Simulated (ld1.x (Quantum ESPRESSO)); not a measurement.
**A TM potential for manganese, from input to tests**

Do these settings give a usable potential? It is generated, then checked for transferability, scattering, ghosts and hardness.

Method: ld1.x (Quantum ESPRESSO) 7.5, PBE, scalar-relativistic.

## 1. The design

The settings as typed:

```json
{
 "element": "manganese (Mn, Z = 25)",
 "type": "norm-conserving Troullier–Martins (Kleinman–Bylander form)",
 "frozen core": "[Ar]",
 "valence charge": "7",
 "reference configuration": "3d5 4s2 4p0",
 "partial waves": "4s (bound): rc 2.70 bohr; 4p (bound, empty): rc 2.50 bohr; 3d (bound): rc 1.75 bohr",
 "local potential": "all-electron potential smoothed inside 1.70 bohr (lloc = -1)",
 "core correction": "Bessel-smoothed model core inside 1.05 bohr"
}
```

The outer shells as boxes (Hund's rule for the drawing; the calculation is spin-unpolarised):

```
[Ar] core
3d [↑ ][↑ ][↑ ][↑ ][↑ ]
4s [↑↓]
4p [  ][  ][  ]
```

The nodes and maxima of the atom's own shells, from an earlier all-electron run, set the scale for the radii.

All-electron outer shells of the reference configuration (PBE, scalar-relativistic, ld1.x):

```tsv
shell	level (eV)	outermost node (bohr)	outermost maximum (bohr)
3s	-85.88	0.34	0.74
3p	-54.59	0.31	0.75
3d	-6.77	–	0.76
4s	-5.11	1.05	2.51
4p	-1.37	1.16	3.43
```

## 2. The generation run

File Mn.in:

```
 &input
   title='Mn', zed=25., rel=1, dft='PBE', iswitch=3,
   config='[Ar] 3d5 4s2 4p0',
   nld=3, rlderiv=2.95, eminld=-2.0, emaxld=5.0, deld=0.02
 /
 &inputp
   pseudotype=2, tm=.true., lloc=-1, rcloc=1.70,
   nlcc=.true., new_core_ps=.true., rcore=1.05,
   file_pseudopw='Mn.UPF', file_wfcaegen='ae.wfc', file_wfcncgen='nc.wfc', file_beta='beta', file_chi='chi'
 /
3
4S  1  0   2.00   0.00  2.70  2.70  0.0
4P  2  1   0.00   0.00  2.50  2.50  0.0
3D  3  2   5.00   0.00  1.75  1.75  0.0
 &test
   configts(1)='3d5 4s2 4p0'
 /
```

Command:

```bash
$ ld1.x < Mn.in > Mn.out
```

What the program wrote to Mn.out (without the banner and most projector matrices):

```text
     Program LD1 v.7.5
     --------------------------- All-electron run ----------------------------

     Mn
     scalar relativistic calculation

     atomic number is 25.00
     dft =PBE   lsd =0 sic =0 latt =0  beta=0.20 tr2=1.0E-14
     Exchange-correlation= PBE
                           (   1   4   3   4   0   0   0)
     mesh =1187 r(mesh) = 100.09544 a.u. xmin = -7.00 dx = 0.01250
     1 Ry =  13.60569312 eV, c = 137.03599908

     n l     nl                  e(Ry)          e(Ha)          e(eV)
     1 0     1S 1( 2.00)      -472.5632      -236.2816     -6429.5493
     2 0     2S 1( 2.00)       -54.6792       -27.3396      -743.9485
     2 1     2P 1( 6.00)       -46.3180       -23.1590      -630.1890
     3 0     3S 1( 2.00)        -6.3120        -3.1560       -85.8792
     3 1     3P 1( 6.00)        -4.0125        -2.0063       -54.5931
     3 2     3D 1( 5.00)        -0.4977        -0.2488        -6.7709
     4 0     4S 1( 2.00)        -0.3753        -0.1877        -5.1069
     4 1     4P 1( 0.00)        -0.1007        -0.0504        -1.3704

     final scf error:  4.0E-15 reached in  30 iterations

     Etot =   -2316.594182 Ry,   -1158.297091 Ha,  -31518.869530 eV

     Ekin =    2342.158424 Ry,    1171.079212 Ha,   31866.688766 eV
     Encl =   -5530.002709 Ry,   -2765.001355 Ha,  -75239.519833 eV
     Eh   =     975.096519 Ry,     487.548260 Ha,   13266.864008 eV
     Exc  =    -103.846416 Ry,     -51.923208 Ha,   -1412.902472 eV

     normalization and overlap integrals

     s(1S/1S) =  1.000000  <r> =   0.0609  <r2> =    0.0050  r(max) =   0.0400
     s(2S/2S) =  1.000000  <r> =   0.2794  <r2> =    0.0922  r(max) =   0.2331
     s(2P/2P) =  1.000000  <r> =   0.2471  <r2> =    0.0751  r(max) =   0.1885
     s(3S/3S) =  1.000000  <r> =   0.8515  <r2> =    0.8370  r(max) =   0.7361
     s(3P/3P) =  1.000000  <r> =   0.9042  <r2> =    0.9647  r(max) =   0.7547
     s(3D/3D) =  1.000000  <r> =   1.2233  <r2> =    2.0288  r(max) =   0.7642
     s(4S/4S) =  1.000000  <r> =   3.0940  <r2> =   11.1372  r(max) =   2.5058
     s(4P/4P) =  1.000000  <r> =   4.5354  <r2> =   24.7127  r(max) =   3.4251

     ------------------------ End of All-electron run ------------------------

     --------------------- Generating NC pseudopotential ---------------------

      Generating local potential from pseudized AE potential:
      Matching radius rcloc =   1.7000

      Local pseudo, rcloc= 1.701 Estimated cut-off energy=     8.56 Ry

      Computing core charge for nlcc:

       r > 1.06 : true rho core
      Core charge pseudized with two Bessel functions
      Integrated core pseudo-charge :  10.47

      Wfc   4S  rcut= 2.667  Using Troullier-Martins method

      Wfc   4P  rcut= 2.475  Using Troullier-Martins method

      Wfc   3D  rcut= 1.744  Using Troullier-Martins method

     ------------------- End of pseudopotential generation -------------------

     [... the all-electron block is printed once more ...]


     Computing logarithmic derivative in   2.96653
     Computing logarithmic derivative in   2.96653
     Computing the partial wave expansion
     R is outside the sphere for l=    0 j= 0.00
     R is outside the sphere for l=    1 j= 0.00
     R is outside the sphere for l=    2 j= 0.00

     ---------------------- Testing the pseudopotential ----------------------

     Mn
     scalar relativistic calculation

     atomic number is 25.00   valence charge is  7.00
     dft =PBE   lsd =0 sic =0 latt =0  beta=0.20 tr2=1.0E-14
     mesh =1187 r(mesh) = 100.09544 xmin = -7.00 dx = 0.01250

     n l     nl             e AE (Ry)        e PS (Ry)    De AE-PS (Ry)
     3 2     3D   1( 5.00)       -0.49765       -0.49766        0.00000
     1 0     4S   1( 2.00)       -0.37535       -0.37535        0.00000
     2 1     4P   1( 0.00)       -0.10072       -0.10072       -0.00000

     eps = 1.1E-16  iter =  6

     Etot =   -2316.594182 Ry,   -1158.297091 Ha,  -31518.869530 eV
     Etotps =   -49.200323 Ry,     -24.600161 Ha,    -669.404496 eV

     Ekin =      46.587089 Ry,      23.293544 Ha,     633.849633 eV
     Encl =     -71.434456 Ry,     -35.717228 Ha,    -971.915289 eV
     Ehrt =      26.934501 Ry,      13.467251 Ha,     366.462560 eV
     Ecxc =     -29.606573 Ry,     -14.803286 Ha,    -402.817941 eV
     (Ecc =     -19.831047 Ry,      -9.915524 Ha,    -269.815142 eV)
     Epseu=     -21.680884 Ry,     -10.840442 Ha,    -294.983458 eV

     ---------------------- End of pseudopotential test ----------------------
```

Wall time 1.8 s (1 thread, shared host). This counts the later configuration tests of the new file too.

All-electron and pseudo partial waves u(r) = r·R(r), from the program's wave files:

| r (bohr) | 4p AE | 4p PS |
| --- | --- | --- |
| 0.135 | 0.1021 | 0.0018 |
| 0.270 | 0.0325 | 0.0072 |
| 0.405 | -0.0861 | 0.0162 |
| 0.540 | -0.1593 | 0.0287 |
| 0.675 | -0.1758 | 0.0445 |
| 0.810 | -0.1502 | 0.0635 |
| 0.945 | -0.1000 | 0.0855 |
| 1.080 | -0.0383 | 0.1104 |
| 1.215 | 0.0268 | 0.1380 |
| 1.350 | 0.0905 | 0.1680 |
| 1.485 | 0.1502 | 0.2001 |
| 1.620 | 0.2047 | 0.2339 |
| 1.755 | 0.2537 | 0.2686 |
| 1.890 | 0.2970 | 0.3034 |
| 2.025 | 0.3349 | 0.3370 |
| 2.160 | 0.3677 | 0.3682 |
| 2.295 | 0.3958 | 0.3958 |
| 2.430 | 0.4194 | 0.4194 |
| 2.565 | 0.4390 | 0.4390 |
| 2.700 | 0.4548 | 0.4548 |
| 2.835 | 0.4672 | 0.4672 |
| 2.970 | 0.4763 | 0.4763 |
| 3.105 | 0.4827 | 0.4827 |
| 3.240 | 0.4866 | 0.4866 |
| 3.375 | 0.4881 | 0.4881 |
| 3.510 | 0.4877 | 0.4877 |

## 3. Configuration tests

File Mn.test.in:

```
 &input
   title='Mn', zed=25., rel=1, dft='PBE', iswitch=2,
   config='[Ar] 3d5 4s2 4p0'
 /
 &test
   file_pseudo='Mn.UPF', nconf=8,
   configts(1)='3d5 4s2 4p0',
   configts(2)='3d5 4s1 4p0',
   configts(3)='3d5 4s0 4p0',
   configts(4)='3d4 4s0 4p0',
   configts(5)='3d4 4s2 4p1',
   configts(6)='3d6 4s1 4p0',
   configts(7)='3d5 4s0 4p2',
   configts(8)='3d5.5 4s1.5 4p0'
 /
```

Command:

```bash
$ ld1.x < Mn.test.in > Mn.test.out
```

Mn.test.out, the pseudopotential blocks, each with the warnings that came before it:

```text
     ---------------------- Testing the pseudopotential ----------------------

     Mn
     scalar relativistic calculation

     atomic number is 25.00   valence charge is  7.00
     dft =PBE   lsd =0 sic =0 latt =0  beta=0.20 tr2=1.0E-14
     mesh =1187 r(mesh) = 100.09544 xmin = -7.00 dx = 0.01250

     n l     nl             e AE (Ry)        e PS (Ry)    De AE-PS (Ry)
     3 2     3D   1( 5.00)       -0.49765       -0.49766        0.00000
     1 0     4S   1( 2.00)       -0.37535       -0.37535        0.00000
     2 1     4P   1( 0.00)       -0.10072       -0.10072       -0.00000

     eps = 3.4E-16  iter =  6

     Etot =   -2316.594182 Ry,   -1158.297091 Ha,  -31518.869530 eV
     Etotps =   -49.200323 Ry,     -24.600161 Ha,    -669.404496 eV

     Ekin =      46.587089 Ry,      23.293545 Ha,     633.849638 eV
     Encl =     -71.434456 Ry,     -35.717228 Ha,    -971.915291 eV
     Ehrt =      26.934501 Ry,      13.467251 Ha,     366.462560 eV
     Ecxc =     -29.606573 Ry,     -14.803286 Ha,    -402.817941 eV
     (Ecc =     -19.831047 Ry,      -9.915524 Ha,    -269.815142 eV)
     Epseu=     -21.680885 Ry,     -10.840442 Ha,    -294.983462 eV

     ---------------------- End of pseudopotential test ----------------------

     BEWARE! Errors in PS-KS equations
     Warning: n=1, l=0 expected 0 nodes, found 1
     Warning: n=3, l=2 expected 0 nodes, found 1
     ---------------------- Testing the pseudopotential ----------------------

     Mn
     [...]
     n l     nl             e AE (Ry)        e PS (Ry)    De AE-PS (Ry)
     3 2     3D   1( 5.00)       -1.09569       -1.78366        0.68796  !
     1 0     4S   1( 1.00)       -0.87298       -0.87298        0.00000
     2 1     4P   1( 0.00)       -0.52869       -0.68730        0.15861  !

     eps = 2.6E-15  iter = 23

     Etot =   -2315.975618 Ry,   -1157.987809 Ha,  -31510.453542 eV
     Etotps =   -48.305372 Ry,     -24.152686 Ha,    -657.228068 eV
     dEtot_ae =       0.618564 Ry
     dEtot_ps =       0.894951 Ry,   Delta E=      -0.276387 Ry

     [...]
     ---------------------- End of pseudopotential test ----------------------

     ---------------------- Testing the pseudopotential ----------------------

     Mn
     [...]
     n l     nl             e AE (Ry)        e PS (Ry)    De AE-PS (Ry)
     3 2     3D   1( 5.00)       -1.78734       -1.78366       -0.00368
     1 0     4S   1( 0.00)       -1.42860       -1.42860        0.00000
     2 1     4P   1( 0.00)       -1.02115       -1.02704        0.00590  !

     eps = 4.7E-15  iter =  8

     Etot =   -2314.829120 Ry,   -1157.414560 Ha,  -31494.854637 eV
     Etotps =   -47.432388 Ry,     -23.716194 Ha,    -645.350512 eV
     dEtot_ae =       1.765062 Ry
     dEtot_ps =       1.767935 Ry,   Delta E=      -0.002873 Ry

     [...]
     ---------------------- End of pseudopotential test ----------------------

     ---------------------- Testing the pseudopotential ----------------------

     Mn
     [...]
     n l     nl             e AE (Ry)        e PS (Ry)    De AE-PS (Ry)
     3 2     3D   1( 4.00)       -3.02839       -3.06765        0.03926  !
     1 0     4S   1( 0.00)       -2.21721       -2.21721        0.00000
     2 1     4P   1( 0.00)       -1.72124       -1.75149        0.03025  !

     eps = 3.1E-16  iter =  7

     Etot =   -2312.438988 Ry,   -1156.219494 Ha,  -31462.335241 eV
     Etotps =   -45.026837 Ry,     -22.513419 Ha,    -612.621332 eV
     dEtot_ae =       4.155194 Ry
     dEtot_ps =       4.173486 Ry,   Delta E=      -0.018292 Ry

     [...]
     ---------------------- End of pseudopotential test ----------------------

     BEWARE! Errors in PS-KS equations
     Warning: n=2, l=1 expected 0 nodes, found 1
     ---------------------- Testing the pseudopotential ----------------------

     Mn
     [...]
     n l     nl             e AE (Ry)        e PS (Ry)    De AE-PS (Ry)
     3 2     3D   1( 4.00)       -0.95515       -1.30364        0.34849  !
     1 0     4S   1( 2.00)       -0.52826       -0.52826        0.00000
     2 1     4P   1( 1.00)       -0.19277       -0.24942        0.05665  !

     eps = 7.5E-27  iter =  6

     Etot =   -2316.020807 Ry,   -1158.010403 Ha,  -31511.068361 eV
     Etotps =   -26.351532 Ry,     -13.175766 Ha,    -358.530858 eV
     dEtot_ae =       0.573375 Ry
     dEtot_ps =      22.848791 Ry,   Delta E=     -22.275416 Ry

     [...]
     ---------------------- End of pseudopotential test ----------------------

     BEWARE! Errors in PS-KS equations
     ---------------------- Testing the pseudopotential ----------------------

     Mn
     [...]
     n l     nl             e AE (Ry)        e PS (Ry)    De AE-PS (Ry)
     3 2     3D   1( 6.00)       -0.24795       -0.01870       -0.22925  !
     1 0     4S   1( 1.00)       -0.30376       -0.51336        0.20960  !
     2 1     4P   1( 0.00)       -0.06814       -0.06814        0.00000

     eps = 6.3E-15  iter = 91

     Etot =   -2316.620480 Ry,   -1158.310240 Ha,  -31519.227335 eV
     Etotps =   -20.456625 Ry,     -10.228312 Ha,    -278.326559 eV
     dEtot_ae =      -0.026298 Ry
     dEtot_ps =      28.743698 Ry,   Delta E=     -28.769996 Ry

     [...]
     ---------------------- End of pseudopotential test ----------------------

     ---------------------- Testing the pseudopotential ----------------------

     Mn
     [...]
     n l     nl             e AE (Ry)        e PS (Ry)    De AE-PS (Ry)
     3 2     3D   1( 5.00)       -0.71261       -0.71276        0.00015
     1 0     4S   1( 0.00)       -0.50652       -0.51551        0.00899  !
     2 1     4P   1( 2.00)       -0.20048       -0.20023       -0.00026

     eps = 9.9E-15  iter = 19

     Etot =   -2316.011362 Ry,   -1158.005681 Ha,  -31510.939855 eV
     Etotps =   -48.617033 Ry,     -24.308517 Ha,    -661.468434 eV
     dEtot_ae =       0.582820 Ry
     dEtot_ps =       0.583290 Ry,   Delta E=      -0.000469 Ry

     [...]
     ---------------------- End of pseudopotential test ----------------------

     BEWARE! Errors in PS-KS equations
     ---------------------- Testing the pseudopotential ----------------------

     Mn
     [...]
     n l     nl             e AE (Ry)        e PS (Ry)    De AE-PS (Ry)
     3 2     3D   1( 5.50)       -0.35949       -0.00000       -0.35949  !
     1 0     4S   1( 1.50)       -0.33681       -0.59199        0.25519  !
     2 1     4P   1( 0.00)       -0.08287       -0.08287        0.00000

     eps = 4.0E-17  iter = 46

     Etot =   -2316.629599 Ry,   -1158.314799 Ha,  -31519.351400 eV
     Etotps =   -20.719060 Ry,     -10.359530 Ha,    -281.897166 eV
     dEtot_ae =      -0.035417 Ry
     dEtot_ps =      28.481263 Ry,   Delta E=     -28.516680 Ry

     [...]
     ---------------------- End of pseudopotential test ----------------------
```

4 tests gave no usable energy difference (3d5 4s1 4p0; 3d4 4s2 4p1; 3d6 4s1 4p0; 3d5.5 4s1.5 4p0).

Excitation and ionisation energies from 3d5 4s2 4p0, with the error of the potential.

```tsv
valence configuration	charge	ΔE all-electron (eV)	error AE − PS (meV)
3d5 4s0 4p0	+2	24.015	-39
3d4 4s0 4p0	+3	56.534	-249
3d5 4s0 4p2	0	7.930	-6.4
```

## 4. Does it scatter like the atom?

Taken from the files of the generation run. The phase is arctan(r·u′/u) with u = r·R, unwrapped, with energies in Ry. A pole is an energy at which the radial function vanishes at the test radius. The pseudo phase is shifted by a multiple of π to meet the all-electron one at the reference energy. Levels narrower than the energy grid can be missing from the poles. The last column is the largest difference on the grid between −1 and +1 Ry.

| channel | radius (bohr) | reference (Ry) | poles AE | poles PS | window around the reference with phases within 0.05 rad (Ry) | largest difference near zero (rad) |
| --- | --- | --- | --- | --- | --- | --- |
| s | 2.97 | -0.38 | 0.84 | -0.59, 0.90 | -0.5 to 2.8 | 3.111 |
| p | 2.97 | -0.10 | 1.67 | 1.35, 3.31 | below 1.3 | 0.030 |
| d | 2.97 | -0.50 | -0.41, 3.13 | -0.41, 3.33 | below 0.9 | 0.044 |

Phases (rad) along the scan:

| E (Ry) | s AE | s PS | p AE | p PS |
| --- | --- | --- | --- | --- |
| -2.00 | 1.267 | 4.406 | 1.306 | 1.303 |
| -1.52 | 1.184 | 4.320 | 1.257 | 1.254 |
| -1.04 | 0.988 | 4.115 | 1.172 | 1.169 |
| -0.56 | 0.176 | 0.263 | 0.980 | 0.978 |
| -0.08 | -1.134 | -1.127 | 0.310 | 0.310 |
| 0.40 | -1.454 | -1.445 | -0.969 | -0.986 |
| 0.88 | -1.578 | -1.567 | -1.369 | -1.399 |
| 1.36 | -1.657 | -1.644 | -1.514 | -1.572 |
| 1.84 | -1.730 | -1.713 | -1.597 | -1.766 |
| 2.32 | -1.824 | -1.798 | -1.663 | -3.900 |
| 2.80 | -1.995 | -1.946 | -1.732 | -4.601 |
| 3.28 | -2.499 | -2.357 | -1.830 | -4.708 |
| 3.76 | -3.782 | -3.661 | -2.028 | -4.771 |
| 4.24 | -4.323 | -4.315 | -2.706 | -4.829 |
| 4.72 | -4.496 | -4.504 | -3.996 | -4.903 |

## 5. Cutoff and ghost test in a Bessel basis

A separate test, outside the generator: the pseudo-atom's Hamiltonian at the reference potential is diagonalised in spherical Bessel functions j_l(qr) that vanish at 20 bohr, with q² up to the cutoff.

All-electron valence levels (Ry): 4s -0.3754, 4p -0.1007, 3d -0.4976. The lowest levels of each channel (Ry) by cutoff; the last column sums, over occupied levels, occupation times the distance from the level at 400 Ry. A positive value at high cutoff is not a bound level.

| cutoff (Ry) | s #1 | s #2 | p #1 | d #1 | f #1 | Σ f·Δε (mRy) |
| --- | --- | --- | --- | --- | --- | --- |
| 8 | -0.3747 | 0.0030 | -0.1005 | 0.0534 | 0.1098 | 2756.7 |
| 15 | -0.3757 | -0.2096 | -0.1007 | 0.0523 | 0.1098 | 2750.5 |
| 25 | -0.5683 | -0.3753 | -0.1007 | 0.0481 | 0.1098 | 2729.0 |
| 40 | -0.5952 | -0.3754 | -0.1007 | -0.1864 | 0.1098 | 1556.3 |
| 60 | -0.5963 | -0.3754 | -0.1007 | -0.4668 | 0.1098 | 154.1 |
| 80 | -0.5963 | -0.3754 | -0.1007 | -0.4961 | 0.1098 | 8.0 |
| 90 | -0.5963 | -0.3754 | -0.1007 | -0.4974 | 0.1098 | 1.5 |
| 120 | -0.5963 | -0.3754 | -0.1007 | -0.4975 | 0.1098 | 1.0 |
| 140 | -0.5963 | -0.3754 | -0.1007 | -0.4976 | 0.1098 | 0.5 |
| 180 | -0.5963 | -0.3754 | -0.1007 | -0.4976 | 0.1098 | 0.1 |
| 400 | -0.5963 | -0.3754 | -0.1007 | -0.4977 | 0.1098 | 0.0 |

The sum stays within 10 mRy from 80 Ry and within 1 mRy from 140 Ry. The sum leaves out empty levels, which can need more. Ghost test: ghost state, bound below the all-electron valence or empty levels of the same l: s at -8.1 eV.

## 6. What came out

| quantity | value |
| --- | --- |
| cutoffs for 10 and 1 mRy, occupied levels | 80 Ry and 140 Ry |
| bound ghosts | s at -8.11 eV |
| largest test error (AE − PS) | -249 meV, for 3d4 4s0 4p0 (4 tests unsolved) |
| largest phase difference near zero energy, channels read | 3.111 rad |

What this shows: A bound ghost (s) makes it unfit for use: electrons can fall into a state that the atom doesn't have. The worst unpolarised test, 3d4 4s0 4p0, is off by 249 meV on 56.5 eV; by total energies transferability rates as poor. That test lies far up in energy; among those under 40 eV, nearer to bonding, the largest error is 39 meV. Of the tests 4 gave no usable energy difference, which is a warning in itself. The potential is hard: the looser tolerance needs 80 Ry. The slowest occupied level is 3d: taken alone it needs 90 Ry to come within 1 mRy, against 8 Ry for 4s. Of the channels read, s scatters worst near zero energy, by up to 3.11 rad. A step near π is an extra or missing state, not a misfit of shape. The pseudo curves have a pole with no partner nearby in the atom's: s at -0.59 Ry. All of this concerns the isolated atom, not yet a solid.
